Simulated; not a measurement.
# SbAs (buckled honeycomb monolayer, one sheet): from bands to localised orbitals, part 2 of 3

Where do the localised orbitals of SbAs (buckled honeycomb monolayer, one sheet) sit, how far are they spread, and how do the settings change that? Plan: PBE, anion s p, 6×6×1; PBE, anion s p, 12×12×1; PBE, anion p, 6×6×1; PBE, all s p, disentangled, 6×6×1; r2SCAN, anion s p, 6×6×1; r2SCAN, anion p, 6×6×1; PBE with spin-orbit coupling, anion s p, 6×6×1; PBE with spin-orbit coupling, all s p, disentangled, 6×6×1 (level, trial orbitals, Wannier mesh).

Plane waves, PAW; one sheet in a cell with vacuum, so ε is a mean over the cell's height; no spin-orbit coupling unless a run is so named. Earlier steps stand in the parts before.

**5. PBE, all s p, disentangled, 6×6×1**

input.yaml reads:

```yaml
crystal:
  lattice:
    - [3.8384354829, 0.0, 0.0]
    - [-1.9192177414, 3.324182639, 0.0]
    - [0.0, 0.0, 26.622587384]
  atoms:
    - { symbol: As, position: [0.3333333333, 0.6666666667, 0.3178561302] }
    - { symbol: Sb, position: [0.6666666667, 0.3333333333, 0.3737105243] }
  periodic: [true, true, false]
kpoints:
  mp_grid: { grid: [6, 6, 1] }
  band_path:
    path:
      - [0, 0, 0]
      - [0.5, 0, 0]
      - [0.3333333333333, 0.3333333333333, 0]
      - [0, 0, 0]
    npoints: 10
hamiltonian:
  xc: pbe
scf:
  occupations: { method: fixed }
  n_extra_bands: 8
output:
  forces: false
  stress: false
  eigenvalues: true
  wannier:
    kmesh: [6, 6, 1]
    projections:
      - { species: As, l: s, shell: 4 }
      - { species: As, l: p, shell: 4 }
      - { species: Sb, l: s, shell: 5 }
      - { species: Sb, l: p, shell: 5 }
    minimise: true
    write_hr: true
    conv_tol: 1.0e-08
    max_iter: 3000
    disentanglement: { window: [-31.19, 12.35], frozen_window: [-13.19, -2.15] }
```

Output:

```text
scf.n_extra_bands = 8 over 15 filled bands (N_el = 30.0): the run solves 23 bands
Engine: dft, x86_64-unknown-linux-gnu
Pseudopotentials: kind: paw
Pseudopotential: As, paw, valence charge 15, recommended cutoff 420 eV (normal), As.paw
Pseudopotential: Sb, paw, valence charge 15, recommended cutoff 420 eV (normal), Sb.paw
Functional definition: PBE
  parameter kappa = 0.804
  parameter beta = 0.06672455060314922
  exchange = pbe_x(kappa = kappa, mu = beta*pi^2/3)
  correlation = pbe_c(beta = beta)
Crystal: 2 atoms, lattice volume = 339.695 Å³
Basis set: ecut = 420 eV, 6617 PW (Γ)
Bands: 23, of which v1, the nominal top of the filled ones, is band 15 counted from 1 (14 counted from 0)
Symmetry: 6 space group operations
Space group: P3m1 (ITA 156), of the structure as read, at distance tolerance 7.0e-5 Å
k-points: 7 of 36 (time reversal used)
Non-local potential: As, projectors of the file, l = 0: 2, l = 1: 2, l = 2: 3, l = 3: 1
Non-local potential: Sb, projectors of the file, l = 0: 2, l = 1: 2, l = 2: 2, l = 3: 2
PAW form: soft (Blöchl's): semilocal exchange-correlation on the pseudo side does not see the compensation charge
PAW one-centre angular grid: As, 590 points (default); XC on 64 Gauss nodes
PAW one-centre angular grid: Sb, 590 points (default); XC on 64 Gauss nodes
Initial density: superposition of atomic densities (neutral atoms: chi_scale 0, normalization atom), corrected by the library's trained network
Initial wavefunctions: pseudopotential atomic-orbital guess
Functional: x = pbe(κ = 0.804, μ = 0.2195149727645171), c = pbe(β = 0.06672455060314922)
SCF iter   1: F=—  HF=-11340.516218 eV  |F-HF|=—  |Δ(HF+E_count)|=         —  Δρ=1.14e-3  dr2=4.75e-2  ethr=1.77e-3  ⟨swp⟩=7.1  Hψ=719  notcnv=0  defer=39
preconditioner: auto → none  [insulator: Δε(μ)=1.526 eV  Ē_g=10.391 eV  n_scr=14 (ndim 8)  ℏωp=6.4 eV  f_vac=0.786  ε∞_Penn≈1.4]
SCF iter   2: F=—  HF=-11340.561750 eV  |F-HF|=—  |Δ(HF+E_count)|=   4.55e-2  Δρ=3.28e-3  dr2=4.41e-1  ethr=1.58e-4  ⟨swp⟩=4.9  Hψ=393  notcnv=0  defer=41
SCF iter   3: F=—  HF=-11340.511005 eV  |F-HF|=—  |Δ(HF+E_count)|=   5.07e-2  Δρ=3.05e-4  dr2=6.28e-4  ethr=1.58e-4  ⟨swp⟩=4.7  Hψ=265  notcnv=0  defer=41
SCF iter   4: F=—  HF=-11340.511490 eV  |F-HF|=—  |Δ(HF+E_count)|=   4.85e-4  Δρ=7.58e-5  dr2=2.33e-5  ethr=2.09e-6  ⟨swp⟩=3.1  Hψ=288  notcnv=0  defer=41
SCF iter   5: F=—  HF=-11340.511781 eV  |F-HF|=—  |Δ(HF+E_count)|=   2.91e-4  Δρ=2.16e-5  dr2=1.34e-6  ethr=7.76e-8  ⟨swp⟩=3.0  Hψ=307  notcnv=0  defer=41
SCF iter   6: F=—  HF=-11340.511784 eV  |F-HF|=—  |Δ(HF+E_count)|=   3.18e-6  Δρ=8.05e-6  dr2=1.69e-7  ethr=3.33e-10  ⟨swp⟩=21.0  Hψ=1395  notcnv=0
SCF iter   7: F=-11340.511784 eV  HF=-11340.511784 eV  |F-HF|=1.90e-8  |Δ(HF+E_count)|=   3.69e-7  Δρ=2.10e-6  dr2=1.15e-8  ethr=3.33e-10  ⟨swp⟩=7.6  Hψ=574  notcnv=0
SCF 1 converged in 7 iterations: F = -11340.511784 eV  dr2 = 1.15e-8
NSCF: frozen V_eff on 31 k-points, pencils in batches of 32, up to order 104
NSCF: frozen V_eff on 10 k-points, pencils in batches of 32, up to order 92
the Wannier pass solved 10 of the 36 points of its mesh, and has the states at the others by symmetry: states obtained by the crystal's operations at points that were solved too leave a residual of 1.48e-13 eV (read by the count's bands and the next), within 8.33e-6 eV
NSCF: frozen V_eff on 10 k-points, pencils in batches of 32, up to order 124
the Wannier pass solved 10 of the 36 points of its mesh, and has the states at the others by symmetry: states obtained by the crystal's operations at points that were solved too leave a residual of 1.80e-13 eV (read by the count's bands and the next), within 8.33e-6 eV
NSCF: frozen V_eff on 10 k-points
the Wannier pass solved 10 of the 36 points of its mesh, and has the states at the others by symmetry: states obtained by the crystal's operations at points that were solved too leave a residual of 2.57e-13 eV (read by the count's bands and the next), within 8.33e-6 eV
NSCF: frozen V_eff on 10 k-points
the Wannier pass solved 10 of the 36 points of its mesh, and has the states at the others by symmetry: states obtained by the crystal's operations at points that were solved too leave a residual of 1.39e-13 eV (read by the count's bands and the next), within 8.33e-6 eV
SCF converged after 7 iterations
Free energy (F): -11340.511784 eV
Harris-Foulkes:  -11340.511784 eV  (|F-HF|=1.90e-8)
Internal energy: -11340.511784 eV  (E = F + TS)
E sigma→0 (E₀):  -11340.511784 eV
Fermi energy:    -5.192781 eV
--- Per-component energies (eV) ---
  E_band       = -836.381730
  E_kinetic    = 309.021723
  E_local      = -39373.382553  (includes V_loc(G=0)·N_el)
  E_nonlocal   = -308.454806
  E_hartree    = 19486.196970
  E_xc         = -216.997241
  E_vxc        = -174.415589  (∫ρ·V_xc dr)
  E_paw        = -6409.992273  (= ΣΔE_a)
  E_vpaw       = -261.537713  (= ΣTr[D̂ρ^β])
  E_aug_tail   = 0.000007  (compensation charges beyond the density's cutoff)
  E_ewald      = 15173.096389
  E_smearing   = -0.000000  (= −TS)
  E_closure    = -0.000000  (closes the sum)
  Σ components = -11340.511784   (vs F -11340.511784, Δ=0.00e0)
--- Band table (eV; the first three rows and the last of 7) ---
  k-point 0: bands = ["-40.1133", "-40.1133", "-40.0891", "-40.0891", "-40.0780", "-33.6118", "-33.6118", "-33.5386", "-33.5386", "-33.5202", "-17.6215", "-11.8117", "-5.6763", "-5.1928", "-5.1928", "-3.3739", "-1.7956 (-1.7956°)", "-1.7956 (-1.7956°)", "-0.6229 (-0.6282°)", "-0.1681 (-0.1897°)", "0.5132", "0.8948", "1.9607"]
  k-point 1: bands = ["-40.1132", "-40.1127", "-40.0892", "-40.0891", "-40.0777", "-33.6126", "-33.6072", "-33.5412", "-33.5392", "-33.5177", "-17.2957", "-11.8081", "-7.1489", "-5.7759", "-5.5568", "-3.0232", "-1.4495 (-1.4494°)", "-1.2666 (-1.2666°)", "-0.1996 (-0.2056°)", "0.1947 (0.1758°)", "0.8808", "1.2233", "2.0881"]
  k-point 2: bands = ["-40.1130", "-40.1115", "-40.0895", "-40.0891", "-40.0771", "-33.6146", "-33.5981", "-33.5464", "-33.5404", "-33.5124", "-16.3917", "-12.4099", "-8.4576", "-6.5693", "-5.8778", "-3.6548", "-1.6069", "-0.9376", "0.6640 (0.6624°)", "1.0076 (1.0060°)", "1.7040", "2.0942", "2.5547"]
  k-point 6: bands = ["-40.1118", "-40.1117", "-40.0895", "-40.0892", "-40.0766", "-33.6066", "-33.6004", "-33.5467", "-33.5446", "-33.5090", "-15.0389", "-13.6323", "-9.1113", "-7.1740", "-6.8101", "-3.3669", "-1.3105", "-0.6105", "2.2600", "2.8109 (2.8109°)", "3.0925 (3.0924°)", "3.3828", "3.6831"]
  ° read free of the cell's end (the report's vacuum.weakly_bound_levels)
Wannier search: line search 1 of at most 3000: gauge-dependent spread (as the search counts it) 5.4355145 Å², largest recent change 1.1e0 Å² and fall left 4.1e-3 Å² against conv_tol 1.0e-8 Å², 0 stops escaped
```

It took 63 s on 1 × NVIDIA H100 80GB HBM3 with 2 threads of AMD EPYC 7R13 (Zen 3), shared host; peak host memory 1.2 GiB.

The windows are typed on the program's own energy scale, on which the last band filled by count tops at -5.19 eV.

The head of wannier.spreads.toml:

```toml
omega_i_ang2 = 12.231535129013366
omega_d_ang2 = 0.03893780317209609
omega_od_ang2 = 2.169382149160722
omega_total_ang2 = 14.439855081346185
least_projectability = 0.837522744347076
b_vectors_match_mmn = true
n_iter = 34
converged = true
rejected_fitted_steps = 0
dis_converged = true
dis_n_iter = 175
dis_n_moved = 0
dis_level_miss = 0.013558719614222921
```

The functions (centres in Å, on-site energies from the top of the filled bands):

```csv
n,x,y,z,spread (Å²),on-site (eV),nearest atoms,distance (Å)
1,0.000,2.216,9.040,1.704,-2.737,As1,0.58
2,-0.524,2.518,8.281,1.675,-1.906,As1,0.63
3,0.524,2.518,8.281,1.675,-1.906,As1,0.63
4,0.000,1.611,8.281,1.675,-1.906,As1,0.63
5,1.919,1.108,9.337,1.966,-1.652,Sb2,0.61
6,2.529,0.756,10.239,1.915,-1.130,Sb2,0.76
7,1.309,0.756,10.239,1.915,-1.130,Sb2,0.76
8,1.919,1.813,10.239,1.915,-1.130,Sb2,0.76
```

The largest hoppings ⟨m, 0|H|n, R⟩, one of each Hermitian pair (signs follow the phases of the functions):

```csv
m,n,R,distance (Å),t (eV)
1,4,0 0 0,0.97,2.502
1,3,0 0 0,0.97,-2.502
1,2,0 0 0,0.97,2.502
2,4,0 0 0,1.05,-2.255
2,3,0 0 0,1.05,2.255
3,4,0 0 0,1.05,2.255
5,8,0 0 0,1.14,-2.211
5,6,0 0 0,1.14,-2.211
```

Interpolated bands at the corners of the path, eV from the top of the filled bands:

```csv
point,e1,e2,e3,e4,e5,e6,e7,e8
Γ,-12.25,-6.62,-0.48,0.00,0.00,1.82,3.47,3.47
M,-10.36,-8.16,-3.13,-1.68,-1.41,1.82,3.01,4.48
K,-9.83,-8.44,-3.92,-1.98,-1.62,1.83,4.45,5.07
Γ,-12.25,-6.62,-0.48,0.00,0.00,1.82,3.47,3.47
```

Along the path each interpolated band stays within 0.18, 0.01, 0.03, 0.03, 0.01, 0.08, 0.49, 0.60 eV of the nearest computed level, from the lowest band up; bands outside the frozen window needn't match, and between the mesh's points a coarse mesh lets the others stray too.

**6. r2SCAN, anion s p, 6×6×1**

Edit input.yaml of step 5 so:

```diff
@@ -19,6 +19,6 @@
 hamiltonian:
-  xc: pbe
+  xc: r2scan
 scf:
   occupations: { method: fixed }
-  n_extra_bands: 8
+  n_extra_bands: 6
 output:
@@ -29,7 +29,3 @@
     kmesh: [6, 6, 1]
-    projections:
-      - { species: As, l: s, shell: 4 }
-      - { species: As, l: p, shell: 4 }
-      - { species: Sb, l: s, shell: 5 }
-      - { species: Sb, l: p, shell: 5 }
+    projections: [{ species: As, l: s, shell: 4 }, { species: As, l: p, shell: 4 }]
     minimise: true
@@ -38,2 +34,5 @@
     max_iter: 3000
-    disentanglement: { window: [-31.19, 12.35], frozen_window: [-13.19, -2.15] }
+  write_density: true
+  write_potential: true
+  elf: true
+  volumetric_format: npy
```

Output:

```text
scf.n_extra_bands = 6 over 15 filled bands (N_el = 30.0): the run solves 21 bands
[... 2 set-up lines as earlier in the session ...]
Pseudopotential: As, paw, valence charge 15, recommended cutoff 500 eV (meta_gga), As.paw
Pseudopotential: Sb, paw, valence charge 15, recommended cutoff 500 eV (meta_gga), Sb.paw
Functional definition: r2SCAN
  parameter k0 = 0.174
  parameter k1 = 0.065
  parameter a1 = 4.9479
  exchange = r2scan_x(k0 = k0, k1 = k1, a1 = a1)
  correlation = r2scan_c
Crystal: 2 atoms, lattice volume = 339.695 Å³
Basis set: ecut = 500 eV, 8479 PW (Γ), exchange–correlation on 120×120×800 points (64 copies of the dense FFT grid, shifted against one another)
Bands: 21, of which v1, the nominal top of the filled ones, is band 15 counted from 1 (14 counted from 0)
[... 2 set-up lines as earlier in the session ...]
k-points: 7 of 36 (time reversal used)
[... 3 set-up lines as earlier in the session ...]
PAW frozen core: As, regenerated for the run's functional (the file was generated under x = pbe(κ = 0.804, μ = 0.2195149727645171), c = pbe(β = 0.06672455060314922))
PAW frozen core: Sb, regenerated for the run's functional (the file was generated under x = pbe(κ = 0.804, μ = 0.2195149727645171), c = pbe(β = 0.06672455060314922))
PAW one-centre angular grid: As, 590 points (default); XC on 160 Gauss nodes
PAW one-centre angular grid: Sb, 590 points (default); XC on 160 Gauss nodes
[... 2 set-up lines as earlier in the session ...]
Functional: x = r2scan, c = r2scan; τ floored in thin density (d = 2e-4 eV/Å³)
SCF iter   1: F=—  HF=-11363.588260 eV  |F-HF|=—  |Δ(HF+E_count)|=         —  Δρ=1.57e-3  dr2=1.47e-2  dr2_τ=3.98e-3  ethr=1.77e-3  ⟨swp⟩=6.7  Hψ=751  notcnv=0  defer=26
preconditioner: auto → none  [insulator: Δε(μ)=1.803 eV  Ē_g=10.255 eV  n_scr=14 (ndim 8)  ℏωp=6.4 eV  f_vac=0.786  ε∞_Penn≈1.4]
SCF iter   2: F=—  HF=-11363.601083 eV  |F-HF|=—  |Δ(HF+E_count)|=   1.28e-2  Δρ=1.51e-3  dr2=7.04e-2  dr2_τ=1.96e-4  ethr=4.89e-5  ⟨swp⟩=4.0  Hψ=391  notcnv=0  defer=27
SCF iter   3: F=—  HF=-11363.595284 eV  |F-HF|=—  |Δ(HF+E_count)|=   5.80e-3  Δρ=9.51e-4  dr2=1.96e-2  dr2_τ=6.56e-5  ethr=4.89e-5  ⟨swp⟩=5.0  Hψ=295  notcnv=0  defer=26
SCF iter   4: F=—  HF=-11363.593686 eV  |F-HF|=—  |Δ(HF+E_count)|=   1.60e-3  Δρ=4.17e-4  dr2=2.01e-3  dr2_τ=6.58e-6  ethr=4.89e-5  ⟨swp⟩=2.6  Hψ=168  notcnv=0  defer=27
SCF iter   5: F=—  HF=-11363.593763 eV  |F-HF|=—  |Δ(HF+E_count)|=   7.63e-5  Δρ=7.44e-5  dr2=2.32e-5  dr2_τ=6.89e-7  ethr=6.68e-6  ⟨swp⟩=3.0  Hψ=202  notcnv=0  defer=27
SCF iter   6: F=—  HF=-11363.594083 eV  |F-HF|=—  |Δ(HF+E_count)|=   3.20e-4  Δρ=3.34e-5  dr2=3.38e-6  dr2_τ=1.55e-7  ethr=7.73e-8  ⟨swp⟩=3.6  Hψ=270  notcnv=0  defer=26
SCF iter   7: F=—  HF=-11363.594083 eV  |F-HF|=—  |Δ(HF+E_count)|=   4.69e-7  Δρ=1.51e-5  dr2=1.15e-6  dr2_τ=5.58e-8  ethr=1.13e-8  ⟨swp⟩=2.9  Hψ=255  notcnv=0  defer=26
SCF iter   8: F=—  HF=-11363.594083 eV  |F-HF|=—  |Δ(HF+E_count)|=   2.58e-7  Δρ=8.80e-6  dr2=2.25e-7  dr2_τ=1.51e-8  ethr=3.85e-9  ⟨swp⟩=3.3  Hψ=226  notcnv=0  defer=26
SCF iter   9: F=-11363.594083 eV  HF=-11363.594083 eV  |F-HF|=5.20e-8  |Δ(HF+E_count)|=   6.76e-8  Δρ=3.23e-6  dr2=5.05e-8  dr2_τ=1.36e-9  ethr=3.33e-10  ⟨swp⟩=19.9  Hψ=1093  notcnv=0
SCF 1 converged in 9 iterations: F = -11363.594083 eV  dr2 = 5.05e-8
NSCF: frozen V_eff on 31 k-points, pencils in batches of 32, up to order 96
NSCF: frozen V_eff on 10 k-points, pencils in batches of 32, up to order 84
the Wannier pass solved 10 of the 36 points of its mesh, and has the states at the others by symmetry: states obtained by the crystal's operations at points that were solved too leave a residual of 1.65e-13 eV (read by the count's bands and the next), within 8.33e-6 eV
WARN: The output density's exchange-correlation potential varies sharply where the density is thin. Do not read a vacuum level from v_tot or v_xc, or from such a field of the output density. On a cell that repeats whose density bears no net charge and no dipole along the vacuum's axis use v_es (v_loc + v_h of the components); under efield.dipole_correction with no amplitude use v_es + v_field, which holds any external_charges[].barrier, or the levels of the report's work_function block, which leave it out; under a non-zero efield.amplitude the vacuum is tilted and has no level; on a cell that repeats and bears such a dipole with no correction it is tilted too, and efield.dipole_correction with no amplitude gives each side of its ramp a level where efield: is served; in a cell that repeats whose density bears a net charge (total_charge, or a fill off its count) it is curved and has none; of a slab under crystal.periodic whose density bears no net charge use v_es, which has a level on each side, short of where the two are joined; of another it falls or rises all the way out and has none; of a slab beside external_charges read slab_vacuum_level instead, which it has where they leave it neutral. The grid or the basis barely resolves most such structure, and the values can differ between equally converged runs; as a rule a tighter scf.convergence.dr2_threshold does not remove it. Where the density itself ripples (under the LDA too) a higher basis.ecutwfc lessens it. The files hold the spikes' plane waves up to the density's cutoff. Files: v_tot_of_output_density and the like, and their columns of v_z.tsv (output.write_potential); v_xc_of_output_density and the like, and their columns of v_comp_z.tsv (output.write_potential_components). Measured: with its Gaussian average of σ = 0.25 Å subtracted twice, the exchange-correlation potential is over 0.1 eV at 2002 of the grid points where the equally averaged density (valence and model cores) is under 1e-3 e/Å³, and 0.856 eV at the most among them, at an averaged density of 8.5e-4 e/Å³. The input density's (outcome.potential() and, of a run that writes arrays, v_tot and v_xc) is over 0.1 eV, so measured, at 2006 points of its own thin density, 0.846 eV at the most. See output.write_potential in the manual, Limitations
SCF converged after 9 iterations
Free energy (F): -11363.594083 eV
Harris-Foulkes:  -11363.594083 eV  (|F-HF|=5.20e-8)
Internal energy: -11363.594083 eV  (E = F + TS)
E sigma→0 (E₀):  -11363.594083 eV
Fermi energy:    -5.459686 eV
--- Per-component energies (eV) ---
  E_band       = -859.922675
  E_kinetic    = 307.953364
  E_local      = -39373.235794  (includes V_loc(G=0)·N_el)
  E_nonlocal   = -307.198003
  E_hartree    = 19486.409686
  E_xc         = -200.593000
  E_vxc        = -186.165924  (∫ρ·V_xc dr)
  E_paw        = -6449.075347  (= ΣΔE_a)
  E_vpaw       = -285.810206  (= ΣTr[D̂ρ^β])
  E_aug_tail   = -0.000006  (compensation charges beyond the density's cutoff)
  E_vtau       = 11.707324  (kinetic-family band-sum trace: ∫τ·v_τ [+ j·A + Jᵃ·Aᵃ] dr)
  E_ewald      = 15173.096389
  E_core_change = -0.951371  (= ΣΔE_core)
  E_smearing   = -0.000000  (= −TS)
  E_closure    = -0.000000  (closes the sum)
  Σ components = -11363.594083   (vs F -11363.594083, Δ=0.00e0)
--- Band table (eV; the first three rows and the last of 7) ---
  k-point 0: bands = ["-41.0500", "-41.0500", "-41.0225", "-41.0225", "-41.0087", "-34.6244", "-34.6244", "-34.5440", "-34.5440", "-34.5218", "-18.3757", "-12.2243", "-5.9124", "-5.4597", "-5.4597", "-3.2012", "-1.8294 (-1.8294°)", "-1.8294 (-1.8294°)", "-0.2709 (-0.2992°)", "0.1870", "0.6724"]
  k-point 1: bands = ["-41.0498", "-41.0493", "-41.0227", "-41.0225", "-41.0083", "-34.6254", "-34.6193", "-34.5469", "-34.5447", "-34.5190", "-18.0323", "-12.2109", "-7.4496", "-6.0673", "-5.8014", "-2.9826", "-1.2800 (-1.2800°)", "-1.2739 (-1.2739°)", "0.1406 (0.1067°)", "0.5509", "1.0432"]
  k-point 2: bands = ["-41.0496", "-41.0480", "-41.0229", "-41.0225", "-41.0076", "-34.6277", "-34.6092", "-34.5526", "-34.5460", "-34.5132", "-17.0796", "-12.8412", "-8.8221", "-6.8984", "-6.1366", "-3.6314", "-1.4880", "-0.9162", "1.0552 (1.0473°)", "1.4199", "1.8740"]
  k-point 6: bands = ["-41.0483", "-41.0482", "-41.0230", "-41.0226", "-41.0071", "-34.6195", "-34.6115", "-34.5528", "-34.5507", "-34.5095", "-15.6574", "-14.1359", "-9.4930", "-7.4893", "-7.1188", "-3.3781", "-1.2144", "-0.4717", "2.6757 (2.6757°)", "3.2065", "3.5424"]
  ° read free of the cell's end (the report's vacuum.weakly_bound_levels)
Wannier search: line search 1 of at most 3000: gauge-dependent spread (as the search counts it) 3.7021816 Å², largest recent change 1.3e0 Å² and fall left 2.7e-2 Å² against conv_tol 1.0e-8 Å², 0 stops escaped
```

It took 41 s on 1 × NVIDIA H100 80GB HBM3 with 2 threads of AMD EPYC 7R13 (Zen 3), shared host; peak host memory 1.7 GiB.

wannier.win names the bands that the functions span: 11, 13-15 (counted from 1; 15 are filled).

The head of wannier.spreads.toml:

```toml
omega_i_ang2 = 14.481434194285015
omega_d_ang2 = 0.31979707078918657
omega_od_ang2 = 1.084193781999938
omega_total_ang2 = 15.88542504707414
least_projectability = 0.32304543830247895
b_vectors_match_mmn = true
n_iter = 25
converged = true
rejected_fitted_steps = 0
```

The functions (centres in Å, on-site energies from the top of the filled bands):

```csv
n,x,y,z,spread (Å²),on-site (eV),nearest atoms,distance (Å)
1,0.000,2.216,8.659,4.226,-8.571,As1,0.20
2,-0.965,1.659,9.316,3.887,-2.828,Sb2,1.27
3,0.965,1.659,9.316,3.887,-2.828,Sb2,1.27
4,0.000,3.330,9.316,3.887,-2.828,Sb2,1.27
```

Along the path each interpolated band stays within 0.03, 0.13, 0.10, 0.02 eV of the nearest computed level, from the lowest band up.

**7. r2SCAN, anion p, 6×6×1**

Edit input.yaml of step 6 so:

```diff
@@ -29,3 +29,3 @@
     kmesh: [6, 6, 1]
-    projections: [{ species: As, l: s, shell: 4 }, { species: As, l: p, shell: 4 }]
+    projections: [{ species: As, l: p, shell: 4 }]
     minimise: true
```

Output, shortened:

```text
scf.n_extra_bands = 6 over 15 filled bands (N_el = 30.0): the run solves 21 bands
[...]
[... 4 set-up lines as earlier in the session ...]
[...]
Crystal: 2 atoms, lattice volume = 339.695 Å³
Basis set: ecut = 500 eV, 8479 PW (Γ), exchange–correlation on 120×120×800 points (64 copies of the dense FFT grid, shifted against one another)
[...]
WARN: The output density's exchange-correlation potential varies sharply where the density is thin. Do not read a vacuum level from v_tot or v_xc, or from such a field of the output density. On a cell that repeats whose density bears no net charge and no dipole along the vacuum's axis use [...]
SCF converged after 9 iterations
Free energy (F): -11363.594083 eV
[...]
E sigma→0 (E₀):  -11363.594083 eV
Fermi energy:    -5.459686 eV
[...]
--- Band table (eV; the first three rows and the last of 7) ---
[... band rows left out ...]
[...]
  ° read free of the cell's end (the report's vacuum.weakly_bound_levels)
Wannier search: line search 1 of at most 3000: gauge-dependent spread (as the search counts it) 2.2093467 Å², largest recent change 5.1e-1 Å² and fall left 2.6e-2 Å² against conv_tol 1.0e-8 Å², 0 stops escaped
```

Wall time 41 s (1 × NVIDIA H100 80GB HBM3 with 2 threads of AMD EPYC 7R13 (Zen 3), shared host); peak host memory 1.7 GiB.

wannier.win names the bands that the functions span: 13-15 (counted from 1; 15 are filled).

The head of wannier.spreads.toml:

```toml
omega_i_ang2 = 13.20069684509302
omega_d_ang2 = 0.01881654556020043
omega_od_ang2 = 0.5078620428761637
omega_total_ang2 = 13.727375433529385
least_projectability = 0.3078376553691278
b_vectors_match_mmn = true
n_iter = 21
converged = true
rejected_fitted_steps = 0
```

The functions (centres in Å, on-site energies from the top of the filled bands):

```csv
n,x,y,z,spread (Å²),on-site (eV),nearest atoms,distance (Å)
1,0.909,1.692,9.210,4.576,-1.867,As1,1.29
2,-0.909,1.692,9.210,4.576,-1.867,As1,1.29
3,0.000,3.265,9.210,4.576,-1.867,As1,1.29
```

Along the path each interpolated band stays within 0.13, 0.10, 0.03 eV of the nearest computed level, from the lowest band up.

[end of part 2 of 3]
